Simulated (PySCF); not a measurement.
**PBE/aug-pc-1 run of C2H8BN (SMILES BNCC)**

Aim: the vertical ionisation energy of C2H8BN at PBE/aug-pc-1, from 2 runs. The job is set up through a Python script.

The results are computed with PySCF 2.14.0.

## Step 1: The molecule

C2H8BN: 12 atoms, total charge 0, spin state singlet. SMILES: `BNCC`. The shape is that of a PBE0-D4/def2-TZVP optimisation. This is one conformer, not always the lowest.

Bond lengths: B1–N2 1.383 Å, N2–C3 1.448 Å, C3–C4 1.517 Å, B1–H5 1.197 Å, B1–H6 1.199 Å, N2–H7 1.009 Å, C3–H8 1.092 Å, C3–H9 1.097 Å, C4–H10 1.094 Å, C4–H11 1.093 Å, C4–H12 1.092 Å. Some angles: B1–N2–C3 127.1°, N2–C3–C4 112.7°, B1–N2–H7 119.3°, C3–N2–H7 113.6°, N2–B1–H5 118.9°, N2–B1–H6 118.9°, N2–C3–H8 107.3°, N2–C3–H9 109.8°, C4–C3–H8 110.4°, C4–C3–H9 109.7°.

## Step 2: The energy at PBE/aug-pc-1

Contents of job.py:

```python
from pyscf import gto, dft

mol = gto.Mole()
mol.atom = [
    ('B', (-1.707200, 1.011600, 0.310500)),
    ('N', (-0.337500, 0.821100, 0.292300)),
    ('C', (0.374100, -0.425200, 0.483000)),
    ('C', (1.168100, -0.838400, -0.742300)),
    ('H', (-2.141500, 2.111000, 0.119800)),
    ('H', (-2.420900, 0.070900, 0.517500)),
    ('H', (0.267900, 1.608000, 0.110300)),
    ('H', (-0.367500, -1.187600, 0.730000)),
    ('H', (1.045000, -0.340600, 1.346300)),
    ('H', (1.910500, -0.079600, -1.005500)),
    ('H', (1.700800, -1.774800, -0.560500)),
    ('H', (0.508200, -0.976500, -1.601400)),
]
mol.spin = 0
mol.max_memory = 1860
mol.verbose = 3
mol.basis = 'aug-pc-1'
mol.build()

myscf = dft.RKS(mol, xc='pbe')
myscf.conv_tol = 1e-10
myscf.grids.level = 4
myscf.kernel()
if not myscf.converged:
    myscf = myscf.newton().run(myscf.mo_coeff, myscf.mo_occ)

etot = myscf.e_tot
print('Final energy', etot)
```

On the command line:

```sh
$ OMP_NUM_THREADS=1 python job.py
```

Output:

```text
converged SCF energy = -160.403838767223
Final energy -160.40383876722257
```

It took 40 s on 1 thread of Arm Neoverse V1, shared host; peak memory 1.3 GiB.

## Step 3: The doublet cation at the same level

Contents of input.py:

```python
from pyscf import gto, dft

mol = gto.M(
    atom='''
B       -1.707200       1.011600       0.310500
N       -0.337500       0.821100       0.292300
C        0.374100      -0.425200       0.483000
C        1.168100      -0.838400      -0.742300
H       -2.141500       2.111000       0.119800
H       -2.420900       0.070900       0.517500
H        0.267900       1.608000       0.110300
H       -0.367500      -1.187600       0.730000
H        1.045000      -0.340600       1.346300
H        1.910500      -0.079600      -1.005500
H        1.700800      -1.774800      -0.560500
H        0.508200      -0.976500      -1.601400
''',
    basis='aug-pc-1',
    max_memory=1860,
    verbose=4,
    charge=1,
    spin=1,
)

ks = dft.UKS(mol)
ks.xc = 'pbe'
ks.grids.level = 4
ks.conv_tol = 1e-10
ks.kernel()
if not ks.converged:
    ks = ks.newton().run(ks.mo_coeff, ks.mo_occ)

e_final = ks.e_tot
print(f'total energy: {e_final:.8f} hartree')
```

On the command line:

```sh
$ OMP_NUM_THREADS=1 python input.py
```

Output:

```text
PySCF version 2.14.0

[... 137 lines left out ...]
converged SCF energy = -160.037445895208  <S^2> = 0.75272642  2S+1 = 2.0027246
total energy: -160.03744590 hartree
```

Wall time 1.7 min (1 thread of Arm Neoverse V1, shared host); peak memory 1.3 GiB.

## Step 4: Outcome

Level: PBE/aug-pc-1.

| quantity | value |
| --- | --- |
| singlet C2H8BN: total energy | -160.40384 Eh |
| singlet C2H8BN: dipole moment | 2.21 D |
| singlet C2H8BN: HOMO energy | -6.62 eV |
| singlet C2H8BN: LUMO energy | -0.79 eV |
| singlet C2H8BN: HOMO–LUMO gap | 5.83 eV |
| doublet cation: total energy | -160.03745 Eh |
| doublet cation: HOMO energy (highest over α and β) | -13.43 eV |
| doublet cation: LUMO energy (lowest over α and β) | -13.28 eV |
| doublet cation: ⟨S²⟩ | 0.753 |
| vertical ionisation energy (to the doublet cation) | 9.970 eV |

**Reading.** The vertical ionisation energy comes to 9.97 eV (230 kcal/mol). −ε(HOMO) before ionisation, 6.62 eV, is 3.35 eV below this ionisation energy. Mulliken charges (singlet C2H8BN) run from -1.37 on N2 to +0.70 on C3; in a basis this large or diffuse they mean little.
